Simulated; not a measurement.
# Ca2F: one candidate structure

Where does Ca2F go from the start given, marcasite type (Pnnm, No. 58)?

Method: DFT PBE, scalar-relativistic, plane waves, PAW.

4 further runs of the same task are left out: 1 that didn't finish, 3 set aside as unsound or not needed.

### Step 1. The structure to begin with

The structure is orthorhombic, space group Pnnm (No. 58). Conventional cell: a = 5.619 Å, b = 6.858 Å, c = 4.281 Å, α = 90.00°, β = 90.00°, γ = 90.00°. Around Ca (site symmetry m) lie 1 Ca at 2.80 Å and 3 F at 2.83 to 2.85 Å. F (site symmetry 2/m) has 6 Ca at 2.83 to 2.85 Å as nearest neighbours.

Structure file:

```cif
data_structure
_symmetry_space_group_name_H-M 'Pnnm'
_symmetry_Int_Tables_number 58
_cell_length_a 5.6188
_cell_length_b 6.8577
_cell_length_c 4.2810
_cell_angle_alpha 90.000
_cell_angle_beta 90.000
_cell_angle_gamma 90.000
_cell_volume 164.95
loop_
_atom_site_label
_atom_site_type_symbol
_atom_site_symmetry_multiplicity
_atom_site_Wyckoff_symbol
_atom_site_fract_x
_atom_site_fract_y
_atom_site_fract_z
_atom_site_occupancy
Ca1 Ca 4 g 0.20040 0.37870 0.00000 1
F1 F 2 a 0.00000 0.00000 0.00000 1
```

This is candidate A: marcasite type (Pnnm, No. 58).

### Step 2. Quick check of gap, pressure and forces (candidate A)

Contents of input.yaml:

```yaml
crystal:
  lattice:
    - [5.618771767, 0.0, 0.0]
    - [0.0, 6.8576675803, 0.0]
    - [0.0, 0.0, 4.2810171246]
  atoms:
    - { symbol: Ca, position: [0.2004, 0.3787, 0.0] }
    - { symbol: Ca, position: [0.7996, 0.6213, 0.0] }
    - { symbol: Ca, position: [0.7004, 0.1213, 0.5] }
    - { symbol: Ca, position: [0.2996, 0.8787, 0.5] }
    - { symbol: F, position: [0.0, 0.0, 0.0] }
    - { symbol: F, position: [0.5, 0.5, 0.5] }
basis:
  ecutwfc: 420
kpoints:
  mp_grid: { grid: [4, 4, 4] }
hamiltonian:
  xc: pbe
scf:
  occupations: { method: gaussian, width: 0.1 }
  lower_state_search: "off"
output:
  forces: true
  stress: true
  eigenvalues: true
```

Command:

```bash
$ dft run input.yaml --threads 1 --pin off --max-ram 2560MiB --backend cpu --events-out ev --progress --plain --runs-dir out
```

The log of the run, cut to the lines that bear on the results:

```text
[...]
SCF converged after 7 iterations
Free energy (F): -8885.805732 eV
[...]
E sigma→0 (E₀):  -8885.782931 eV
Entropy (-TS):   -0.045603 eV (-7.601 meV/atom)
Fermi energy:    6.056682 eV
[...]
--- Forces (eV/Å), atoms counted from 1 ---
  atom   1  Ca     1.91704211    -1.55277566     0.00000000
  atom   2  Ca    -1.91704211     1.55277566     0.00000000
  atom   3  Ca     1.91704211     1.55277566     0.00000000
  atom   4  Ca    -1.91704211    -1.55277566     0.00000000
  atom   5  F      0.00000000     0.00000000     0.00000000
  atom   6  F      0.00000000     0.00000000     0.00000000
[...]
--- Stress (GPa, compression-positive) ---
        7.068355       0.000000       0.000000
        0.000000       0.588736       0.000000
        0.000000       0.000000      -8.639695
  P = ⅓ Tr σ = -0.3275 GPa (-3.275 kbar)
--- Band table (eV; the first three rows and the last of 27) ---
[...]
```

Wall time 6.3 s (1 thread of Arm Neoverse V2, shared host); peak memory 0.4 GiB.

The probe gives pressure -0.3 GPa, largest force 2.47 eV/Å, gap on this mesh none (metal). With stress or forces this large, a rough relaxation on a coarse mesh goes ahead of the careful one.

### Step 3. Rough relaxation on the coarse mesh (candidate A)

Edit input.yaml of step 2 so:

```diff
@@ -25 +25,6 @@
   eigenvalues: true
+relax:
+  adjacent_minimum: "off"
+  f_tol: 0.04
+  max_steps: 70
+  cell: { stress_tol: 0.4 }
```

Command:

```bash
$ dft run input.yaml --threads 1 --pin off --max-ram 2560MiB --backend cpu --events-out ev --progress --plain --runs-dir out
```

The log of the run:

```text
Warning: RAYON_NUM_THREADS=1 ignored (pool sized by the plan → 1); use --threads N
Engine: dft, aarch64-unknown-linux-gnu
Pseudopotentials: kind: paw
Pseudopotential: Ca, paw, valence charge 10, recommended cutoff 420 eV (normal), Ca.paw
Pseudopotential: F, paw, valence charge 7, recommended cutoff 420 eV (normal), F.paw
Functional definition: PBE
  parameter kappa = 0.804
  parameter beta = 0.06672455060314922
  exchange = pbe_x(kappa = kappa, mu = beta*pi^2/3)
  correlation = pbe_c(beta = beta)
Crystal: 6 atoms, lattice volume = 164.955 Å³
Basis set: ecut = 420 eV, 3239 PW (Γ), exchange–correlation on 80×96×60 points (8 copies of the dense FFT grid, shifted against one another)
Bands: 33, of which v1, the nominal top of the filled ones, is band 27 counted from 1 (26 counted from 0)
Symmetry: 8 space group operations
Space group: Pnnm (ITA 58), of the structure as read, at distance tolerance 5.5e-5 Å
k-points: 27 of 64
Non-local potential: Ca, projectors of the file, l = 0: 3, l = 1: 2, l = 2: 2
Non-local potential: F, projectors of the file, l = 0: 2, l = 1: 2, l = 2: 1
PAW form: soft (Blöchl's): semilocal exchange-correlation on the pseudo side does not see the compensation charge
PAW one-centre angular grid: Ca, 110 points (default); XC on 64 Gauss nodes
PAW one-centre angular grid: F, 110 points (default); XC on 64 Gauss nodes
Initial density: superposition of atomic densities (neutral atoms: chi_scale 0, normalization atom), corrected by the library's trained network
Initial wavefunctions: pseudopotential atomic-orbital guess
Functional: x = pbe(κ = 0.804, μ = 0.2195149727645171), c = pbe(β = 0.06672455060314922)
SCF iter   1: F=—  HF=-8885.806132 eV  |F-HF|=—  |Δ(HF+E_count)|=         —  Δρ=3.68e-3  dr2=2.44e-2  ethr=1.77e-3  ⟨swp⟩=9.2  Hψ=4492  notcnv=0
preconditioner: auto → Kerker (q_TF=auto, 2.265 Å⁻¹)  [metal: Δε(μ)=0.020 eV  Ē_g=5.169 eV  σ=0.100 eV  W_gap=0.11  n_scr=34 (ndim 8)  ℏωp=12.3 eV  f_vac=0.000  D(μ)=8.95/eV (n_scr^D=82)]
SCF iter   2: F=—  HF=-8885.805993 eV  |F-HF|=—  |Δ(HF+E_count)|=   1.39e-4  Δρ=1.86e-3  dr2=4.72e-3  ethr=4.52e-5  ⟨swp⟩=2.0  Hψ=1337  notcnv=0
SCF iter   3: F=—  HF=-8885.805910 eV  |F-HF|=—  |Δ(HF+E_count)|=   8.33e-5  Δρ=9.07e-4  dr2=2.16e-3  ethr=8.74e-6  ⟨swp⟩=2.0  Hψ=1042  notcnv=0
SCF iter   4: F=—  HF=-8885.805778 eV  |F-HF|=—  |Δ(HF+E_count)|=   1.31e-4  Δρ=1.76e-4  dr2=8.42e-5  ethr=3.99e-6  ⟨swp⟩=2.0  Hψ=1117  notcnv=0
SCF iter   5: F=—  HF=-8885.805731 eV  |F-HF|=—  |Δ(HF+E_count)|=   4.75e-5  Δρ=5.75e-5  dr2=1.08e-5  ethr=1.56e-7  ⟨swp⟩=2.3  Hψ=1133  notcnv=0
SCF iter   6: F=—  HF=-8885.805732 eV  |F-HF|=—  |Δ(HF+E_count)|=   1.38e-6  Δρ=1.84e-5  dr2=1.15e-6  ethr=2.01e-8  ⟨swp⟩=2.9  Hψ=1439  notcnv=0
SCF iter   7: F=-8885.805732 eV  HF=-8885.805732 eV  |F-HF|=1.56e-8  |Δ(HF+E_count)|=   1.30e-7  Δρ=5.44e-6  dr2=6.17e-8  ethr=1.85e-10  ⟨swp⟩=6.1  Hψ=4369  notcnv=0
SCF 1 converged in 7 iterations: F = -8885.805732 eV  dr2 = 6.17e-8
relax step   1: F+E_penalty+E_count = -8885.80573245 eV  Δ(F+E_penalty+E_count) = +0.000e0 eV  max|allowed force component| = 1.917e0 eV/Å  Δτ_max = 0.0000 Å  P = -0.328 GPa  Ω = 164.955 Å³  (7 SCF iters, dr2 threshold 1.00e-7 eV, accepted)
Crystal: 6 atoms, lattice volume = 162.190 Å³
Basis set: ecut = 420 eV, 3197 PW (Γ), exchange–correlation on 80×96×60 points (8 copies of the dense FFT grid, shifted against one another)
Initial density: handed on by an earlier stage of this run
Initial wavefunctions: those handed on with the density
iter 1 solved again at ethr=8.00e-4 eV; its pass at ethr=3.10e-3 eV (dr2=4.32e-1 eV) is discarded
SCF iter   1: F=—  HF=-8887.592275 eV  |F-HF|=—  |Δ(HF+E_count)|=         —  Δρ=1.38e-2  dr2=4.30e-1  ethr=8.00e-4  ⟨swp⟩=1.0  Hψ=5295  notcnv=0
preconditioner: auto → Kerker (q_TF=auto, 2.271 Å⁻¹)  [metal: Δε(μ)=0.026 eV  Ē_g=5.473 eV  σ=0.100 eV  W_gap=0.14  n_scr=34 (ndim 8)  ℏωp=12.4 eV  f_vac=0.000  D(μ)=7.99/eV (n_scr^D=72)]
SCF iter   2: F=—  HF=-8887.482930 eV  |F-HF|=—  |Δ(HF+E_count)|=   1.09e-1  Δρ=6.80e-3  dr2=1.11e-1  ethr=7.97e-4  ⟨swp⟩=2.4  Hψ=1515  notcnv=0
SCF iter   3: F=—  HF=-8887.454878 eV  |F-HF|=—  |Δ(HF+E_count)|=   2.81e-2  Δρ=2.60e-3  dr2=9.83e-3  ethr=2.06e-4  ⟨swp⟩=2.0  Hψ=1568  notcnv=0
SCF iter   4: F=—  HF=-8887.453145 eV  |F-HF|=—  |Δ(HF+E_count)|=   1.73e-3  Δρ=1.17e-3  dr2=1.53e-3  ethr=1.82e-5  ⟨swp⟩=2.0  Hψ=1529  notcnv=0
SCF iter   5: F=—  HF=-8887.452947 eV  |F-HF|=—  |Δ(HF+E_count)|=   1.98e-4  Δρ=2.29e-4  dr2=9.75e-5  ethr=2.83e-6  ⟨swp⟩=2.0  Hψ=1691  notcnv=0
SCF iter   6: F=—  HF=-8887.452925 eV  |F-HF|=—  |Δ(HF+E_count)|=   2.21e-5  Δρ=3.85e-5  dr2=3.23e-6  ethr=1.80e-7  ⟨swp⟩=2.0  Hψ=971  notcnv=0
SCF iter   7: F=-8887.452926 eV  HF=-8887.452926 eV  |F-HF|=8.26e-8  |Δ(HF+E_count)|=   9.30e-7  Δρ=9.58e-6  dr2=1.59e-7  ethr=1.11e-9  ⟨swp⟩=8.5  Hψ=4300  notcnv=0
SCF 2 converged in 7 iterations: F = -8887.452926 eV  dr2 = 1.59e-7
relax step   2: F+E_penalty+E_count = -8887.45292631 eV  Δ(F+E_penalty+E_count) = -1.647e0 eV  max|allowed force component| = 7.348e-1 eV/Å  Δτ_max = 0.1950 Å  P = -0.556 GPa  Ω = 162.190 Å³  energy of the carried Pulay correction = +2.561e-3 eV  (7 SCF iters, dr2 threshold 6.00e-7 eV, accepted)
Crystal: 6 atoms, lattice volume = 158.355 Å³
Basis set: ecut = 420 eV, 3117 PW (Γ), exchange–correlation on 80×96×60 points (8 copies of the dense FFT grid, shifted against one another)
iter 1 solved again at ethr=2.49e-4 eV; its pass at ethr=3.10e-3 eV (dr2=1.34e-1 eV) is discarded
SCF iter   1: F=—  HF=-8888.094275 eV  |F-HF|=—  |Δ(HF+E_count)|=         —  Δρ=8.55e-3  dr2=1.36e-1  ethr=2.49e-4  ⟨swp⟩=1.0  Hψ=5642  notcnv=0
preconditioner: auto → Kerker (q_TF=auto, 2.280 Å⁻¹)  [metal: Δε(μ)=0.012 eV  Ē_g=5.733 eV  σ=0.100 eV  W_gap=0.07  n_scr=34 (ndim 8)  ℏωp=12.5 eV  f_vac=0.000  D(μ)=7.60/eV (n_scr^D=68)]
SCF iter   2: F=—  HF=-8888.059374 eV  |F-HF|=—  |Δ(HF+E_count)|=   3.49e-2  Δρ=4.31e-3  dr2=3.39e-2  ethr=2.49e-4  ⟨swp⟩=3.0  Hψ=1667  notcnv=0
SCF iter   3: F=—  HF=-8888.050529 eV  |F-HF|=—  |Δ(HF+E_count)|=   8.85e-3  Δρ=2.10e-3  dr2=9.75e-3  ethr=6.28e-5  ⟨swp⟩=2.9  Hψ=1611  notcnv=0
SCF iter   4: F=—  HF=-8888.048072 eV  |F-HF|=—  |Δ(HF+E_count)|=   2.46e-3  Δρ=6.64e-4  dr2=1.21e-3  ethr=1.80e-5  ⟨swp⟩=2.0  Hψ=1112  notcnv=0
SCF iter   5: F=—  HF=-8888.047838 eV  |F-HF|=—  |Δ(HF+E_count)|=   2.34e-4  Δρ=2.19e-4  dr2=1.43e-4  ethr=2.24e-6  ⟨swp⟩=2.1  Hψ=1398  notcnv=0  defer=1
SCF iter   6: F=—  HF=-8888.047958 eV  |F-HF|=—  |Δ(HF+E_count)|=   1.20e-4  Δρ=4.71e-5  dr2=4.69e-6  ethr=2.66e-7  ⟨swp⟩=3.0  Hψ=1528  notcnv=0  defer=1
SCF iter   7: F=-8888.047960 eV  HF=-8888.047960 eV  |F-HF|=1.41e-8  |Δ(HF+E_count)|=   1.67e-6  Δρ=1.17e-5  dr2=2.86e-7  ethr=1.11e-9  ⟨swp⟩=7.3  Hψ=4757  notcnv=0
SCF 3 converged in 7 iterations: F = -8888.047960 eV  dr2 = 2.86e-7
relax step   3: F+E_penalty+E_count = -8888.04795965 eV  Δ(F+E_penalty+E_count) = -5.950e-1 eV  max|allowed force component| = 3.536e-1 eV/Å  Δτ_max = 0.0959 Å  P = -0.475 GPa  Ω = 158.355 Å³  energy of the carried Pulay correction = +6.187e-3 eV  (7 SCF iters, dr2 threshold 6.00e-7 eV, accepted)
[... from here on, the SCF cycles and remarks between the steps are left out ...]
relax step   4: F+E_penalty+E_count = -8888.24845985 eV  Δ(F+E_penalty+E_count) = -2.005e-1 eV  max|allowed force component| = 1.494e-1 eV/Å  Δτ_max = 0.0699 Å  P = +0.216 GPa  Ω = 153.065 Å³  energy of the carried Pulay correction = +1.133e-2 eV  (7 SCF iters, dr2 threshold 6.00e-7 eV, accepted)
relax step   5: F+E_penalty+E_count = -8888.26520215 eV  Δ(F+E_penalty+E_count) = -1.674e-2 eV  max|allowed force component| = 1.065e-1 eV/Å  Δτ_max = 0.0274 Å  P = +0.023 GPa  Ω = 154.173 Å³  energy of the carried Pulay correction = +1.024e-2 eV  (7 SCF iters, dr2 threshold 6.00e-7 eV, accepted)
relax step   6: F+E_penalty+E_count = -8888.29180293 eV  Δ(F+E_penalty+E_count) = -2.660e-2 eV  max|allowed force component| = 8.380e-2 eV/Å  Δτ_max = 0.0536 Å  P = +0.142 GPa  Ω = 154.644 Å³  energy of the carried Pulay correction = +9.777e-3 eV  (7 SCF iters, dr2 threshold 6.00e-7 eV, accepted)
relax step   7: F+E_penalty+E_count = -8888.31255836 eV  Δ(F+E_penalty+E_count) = -2.076e-2 eV  max|allowed force component| = 1.021e-1 eV/Å  Δτ_max = 0.0569 Å  P = -0.116 GPa  Ω = 157.471 Å³  energy of the carried Pulay correction = +7.034e-3 eV  (7 SCF iters, dr2 threshold 5.93e-7 eV, accepted)
relax step   8: F+E_penalty+E_count = -8888.33334481 eV  Δ(F+E_penalty+E_count) = -2.079e-2 eV  max|allowed force component| = 1.049e-1 eV/Å  Δτ_max = 0.0722 Å  P = -0.237 GPa  Ω = 161.019 Å³  energy of the carried Pulay correction = +3.659e-3 eV  (7 SCF iters, dr2 threshold 6.00e-7 eV, accepted)
relax step   9: F+E_penalty+E_count = -8888.35150348 eV  Δ(F+E_penalty+E_count) = -1.816e-2 eV  max|allowed force component| = 2.324e-1 eV/Å  Δτ_max = 0.0760 Å  P = -0.226 GPa  Ω = 164.355 Å³  energy of the carried Pulay correction = +5.516e-4 eV  (7 SCF iters, dr2 threshold 6.00e-7 eV, accepted)
relax step  10: F+E_penalty+E_count = -8888.40484226 eV  Δ(F+E_penalty+E_count) = -5.334e-2 eV  max|allowed force component| = 2.755e-2 eV/Å  Δτ_max = 0.1115 Å  P = -0.097 GPa  Ω = 162.097 Å³  energy of the carried Pulay correction = +2.648e-3 eV  (8 SCF iters, dr2 threshold 6.00e-7 eV, accepted)
relax step  11: F+E_penalty+E_count = -8888.46343638 eV  Δ(F+E_penalty+E_count) = -5.859e-2 eV  max|allowed force component| = 2.715e-2 eV/Å  Δτ_max = 0.0000 Å  P = +0.410 GPa  Ω = 162.097 Å³  stress off target by 6.42e-1 GPa  SCF on the basis re-selected at this cell (its energy is not comparable with the rows above)  (6 SCF iters)
relax step  12: F+E_penalty+E_count = -8888.46234834 eV  Δ(F+E_penalty+E_count) = +1.088e-3 eV  max|allowed force component| = 4.477e-2 eV/Å  Δτ_max = 0.0087 Å  P = -0.329 GPa  Ω = 166.465 Å³  energy of the carried Pulay correction = -4.016e-3 eV  (7 SCF iters, dr2 threshold 6.00e-7 eV, accepted)
relax step  13: F+E_penalty+E_count = -8888.46658479 eV  Δ(F+E_penalty+E_count) = -4.236e-3 eV  max|allowed force component| = 4.128e-3 eV/Å  Δτ_max = 0.0178 Å  P = -0.032 GPa  Ω = 165.385 Å³  energy of the carried Pulay correction = -3.050e-3 eV  (6 SCF iters, dr2 threshold 6.00e-7 eV, accepted)
iter 1 solved again at ethr=1.52e-7 eV; its pass at ethr=3.10e-3 eV (dr2=8.23e-5 eV) is discarded
SCF iter   1: F=—  HF=-8888.470230 eV  |F-HF|=—  |Δ(HF+E_count)|=         —  Δρ=1.25e-4  dr2=3.71e-6  ethr=1.52e-7  ⟨swp⟩=3.2  Hψ=6616  notcnv=0
preconditioner: auto → Kerker (q_TF=auto, 2.264 Å⁻¹)  [metal: Δε(μ)=0.055 eV  Ē_g=6.252 eV  σ=0.100 eV  W_gap=0.30  n_scr=38 (ndim 8)  ℏωp=12.3 eV  f_vac=0.000  D(μ)=4.45/eV (n_scr^D=30)]
SCF iter   2: F=—  HF=-8888.470244 eV  |F-HF|=—  |Δ(HF+E_count)|=   1.41e-5  Δρ=5.62e-5  dr2=1.20e-6  ethr=6.87e-9  ⟨swp⟩=2.0  Hψ=1459  notcnv=0
SCF iter   3: F=—  HF=-8888.470246 eV  |F-HF|=—  |Δ(HF+E_count)|=   2.26e-6  Δρ=2.50e-5  dr2=1.95e-7  ethr=2.22e-9  ⟨swp⟩=2.0  Hψ=1050  notcnv=0
SCF iter   4: F=—  HF=-8888.470246 eV  |F-HF|=—  |Δ(HF+E_count)|=   4.72e-7  Δρ=1.79e-6  dr2=1.08e-8  ethr=3.61e-10  ⟨swp⟩=2.1  Hψ=1484  notcnv=0
SCF iter   5: F=-8888.470246 eV  HF=-8888.470246 eV  |F-HF|=1.31e-10  |Δ(HF+E_count)|=  4.15e-10  Δρ=5.24e-7  dr2=4.58e-10  ethr=7.11e-12  ⟨swp⟩=7.3  Hψ=3544  notcnv=0
SCF 14 converged in 5 iterations: F = -8888.470246 eV  dr2 = 4.58e-10
relax step  14: F+E_penalty+E_count = -8888.47024630 eV  Δ(F+E_penalty+E_count) = -3.662e-3 eV  max|allowed force component| = 4.146e-3 eV/Å  Δτ_max = 0.0000 Å  P = +0.012 GPa  Ω = 165.385 Å³  stress off target by 9.04e-2 GPa  SCF on the basis re-selected at this cell (its energy is not comparable with the rows above)  (5 SCF iters)
basis re-selected at this cell: Δ(F+E_penalty+E_count) = -3.662e-3 eV, ΔP = +0.044 GPa vs the last step (what re-selecting the basis moved, of the pressure what is left beyond the Pulay correction that the steps carried, after the strain that the cell walked since its last selection, with what the two solves' SCF thresholds leave and, on support functions, any second-order correction that the steps lacked; it is no measure of the basis error at this ecutwfc). This SCF's stress stands 9.04e-2 GPa from its target on what of the cell is left free (relax.cell.stress_tol is 4.00e-1 GPa) and its largest allowed force component is 4.15e-3 eV/Å (relax.f_tol is 4.00e-2 eV/Å): within both
SCF converged after 5 iterations
Free energy (F): -8888.470246 eV
Harris-Foulkes:  -8888.470246 eV  (|F-HF|=1.31e-10)
Internal energy: -8888.448018 eV  (E = F + TS)
E sigma→0 (E₀):  -8888.459132 eV
Entropy (-TS):   -0.022229 eV (-3.705 meV/atom)
Fermi energy:    6.216094 eV
--- Per-component energies (eV) ---
  E_band       = -754.564300
  E_kinetic    = 1518.749598
  E_local      = -4829.213526  (includes V_loc(G=0)·N_el)
  E_nonlocal   = 400.848646
  E_hartree    = 1715.246287
  E_xc         = -706.165090
  E_vxc        = -885.996279  (∫ρ·V_xc dr)
  E_paw        = -3833.650781  (= ΣΔE_a)
  E_vpaw       = -389.450484  (= ΣTr[D̂ρ^β])
  E_aug_tail   = 0.004090  (compensation charges beyond the density's cutoff)
  E_ewald      = -3154.267242
  E_smearing   = -0.022229  (= −TS)
  E_closure    = 0.000000  (closes the sum)
  Σ components = -8888.470246   (vs F -8888.470246, Δ=0.00e0)
--- Forces (eV/Å), atoms counted from 1 ---
  atom   1  Ca     0.00226113    -0.00414642     0.00000000
  atom   2  Ca    -0.00226113     0.00414642     0.00000000
  atom   3  Ca     0.00226113     0.00414642     0.00000000
  atom   4  Ca    -0.00226113    -0.00414642     0.00000000
  atom   5  F      0.00000000     0.00000000     0.00000000
  atom   6  F      0.00000000     0.00000000     0.00000000
  max |Σ_I F_I| component: 4.34e-19 eV/Å
--- Stress (GPa, compression-positive) ---
        0.051844       0.000000       0.000000
        0.000000       0.074961       0.000000
        0.000000       0.000000      -0.090385
  P = ⅓ Tr σ = 0.0121 GPa (0.121 kbar)
--- Band table (eV; the first three rows and the last of 27) ---
  k-point 0: bands = ["-36.0680", "-36.0598", "-36.0436", "-36.0424", "-19.4551", "-19.4151", "-17.0707", "-17.0465", "-17.0241", "-17.0043", "-16.9792", "-16.9726", "-16.9622", "-16.9582", "-16.9406", "-16.9382", "-16.9128", "-16.9035", "-1.1740", "-1.1646", "-1.0020", "-0.9700", "-0.7059", "-0.6942", "2.8894", "5.4085", "5.6814", "6.0918", "6.5763", "7.1665", "7.4203", "7.7602", "8.1003"]
  k-point 1: bands = ["-36.0572", "-36.0514", "-36.0348", "-36.0340", "-19.4474", "-19.4205", "-17.1331", "-17.1213", "-17.0501", "-17.0501", "-17.0437", "-17.0283", "-17.0081", "-16.9986", "-16.9646", "-16.9503", "-16.8417", "-16.8376", "-1.2149", "-1.1541", "-1.0767", "-1.0738", "-0.6488", "-0.6484", "3.7730", "5.7999", "5.9160", "6.4465", "6.7153", "7.2971", "7.5653", "8.1100", "8.4997"]
  k-point 2: bands = ["-36.0446", "-36.0446", "-36.0258", "-36.0258", "-19.4396", "-19.4396", "-17.1577", "-17.1577", "-17.1505", "-17.1505", "-17.0123", "-17.0123", "-17.0029", "-17.0029", "-16.9495", "-16.9495", "-16.8889", "-16.8889", "-1.3506", "-1.3506", "-1.0083", "-1.0083", "-0.5928", "-0.5928", "5.6381", "5.6381", "6.4699", "6.4699", "6.5641", "6.5641", "8.2182", "8.2182", "8.4696"]
  k-point 26: bands = ["-36.0398", "-36.0398", "-36.0307", "-36.0307", "-19.4390", "-19.4390", "-17.1609", "-17.1609", "-17.1505", "-17.1505", "-17.0154", "-17.0154", "-17.0007", "-17.0007", "-16.9539", "-16.9539", "-16.8813", "-16.8813", "-1.3421", "-1.3421", "-1.0067", "-1.0067", "-0.6027", "-0.6027", "6.0904", "6.0904", "6.4373", "6.4373", "6.5065", "6.5065", "7.7573", "7.7573", "7.8530"]
--- Relaxed structure (12 steps of the walk, 12 accepted, 2 SCFs on fresh bases) ---
  F+E_penalty+E_count = -8888.47024630 eV   max|allowed force component| = 4.146e-3 eV/Å   (the final SCF, on the basis selected at the relaxed cell)
  cell:  # Å, volume = 165.3853 Å³
    - [6.161460053694671, 0.0, 0.0]
    - [0.0, 7.5968187604690565, 0.0]
    - [0.0, 0.0, 3.533307323767307]
  atoms:
    - { symbol: Ca, position: [0.26227135850231775, 0.3852055154794749, 0.0] }
    - { symbol: Ca, position: [0.7377286414976824, 0.6147944845205249, 0.0] }
    - { symbol: Ca, position: [0.7622713585023178, 0.11479448452052514, 0.49999999999999994] }
    - { symbol: Ca, position: [0.23772864149768225, 0.885205515479475, 0.49999999999999994] }
    - { symbol: F, position: [-2.0582475410553043e-19, -3.372815330507105e-19, 0.0] }
    - { symbol: F, position: [0.5, 0.5, 0.49999999999999994] }
```

It took 1.7 min on 1 thread of Arm Neoverse V2, shared host; peak memory 0.43 GiB.

Relaxation path:

| step | energy from step 1 (eV/cell) | largest force component (eV/Å) | pressure (GPa) | volume (Å³) |
| --- | --- | --- | --- | --- |
| 1 | 0.0000 | 1.9170 | -0.33 | 164.95 |
| 2 | -1.6472 | 0.7348 | -0.56 | 162.19 |
| 3 | -2.2422 | 0.3536 | -0.47 | 158.35 |
| 4 | -2.4427 | 0.1494 | 0.22 | 153.07 |
| 5 | -2.4595 | 0.1065 | 0.02 | 154.17 |
| 6 | -2.4861 | 0.0838 | 0.14 | 154.64 |
| 7 | -2.5068 | 0.1021 | -0.12 | 157.47 |
| 8 | -2.5276 | 0.1049 | -0.24 | 161.02 |
| 9 | -2.5458 | 0.2324 | -0.23 | 164.36 |
| 10 | -2.5991 | 0.0276 | -0.10 | 162.10 |
| 11 | -2.6577 | 0.0271 | 0.41 | 162.10 |
| 12 | -2.6566 | 0.0448 | -0.33 | 166.47 |
| 13 | -2.6609 | 0.0041 | -0.03 | 165.39 |
| 14 | -2.6645 | 0.0041 | 0.01 | 165.39 |

Step 1 is the start. Steps 11, 14 each repeat the geometry before them on a plane-wave basis chosen anew, so the energy can jump there without any move.

|  | before | after | change |
| --- | --- | --- | --- |
| a (Å) | 5.619 | 6.161 | +9.7 % |
| b (Å) | 6.858 | 7.597 | +10.8 % |
| c (Å) | 4.281 | 3.533 | -17.5 % |
| volume (Å³/atom) | 27.49 | 27.56 | +0.3 % |
| shortest distance (Å) | 2.800 | 2.455 | -12.3 % |
| space group (0.01 Å) | Pnnm | Pnnm | same |

The run keeps the 8 symmetry operations of the start, so it could not have lowered the symmetry.

[end of part 1 of 3]
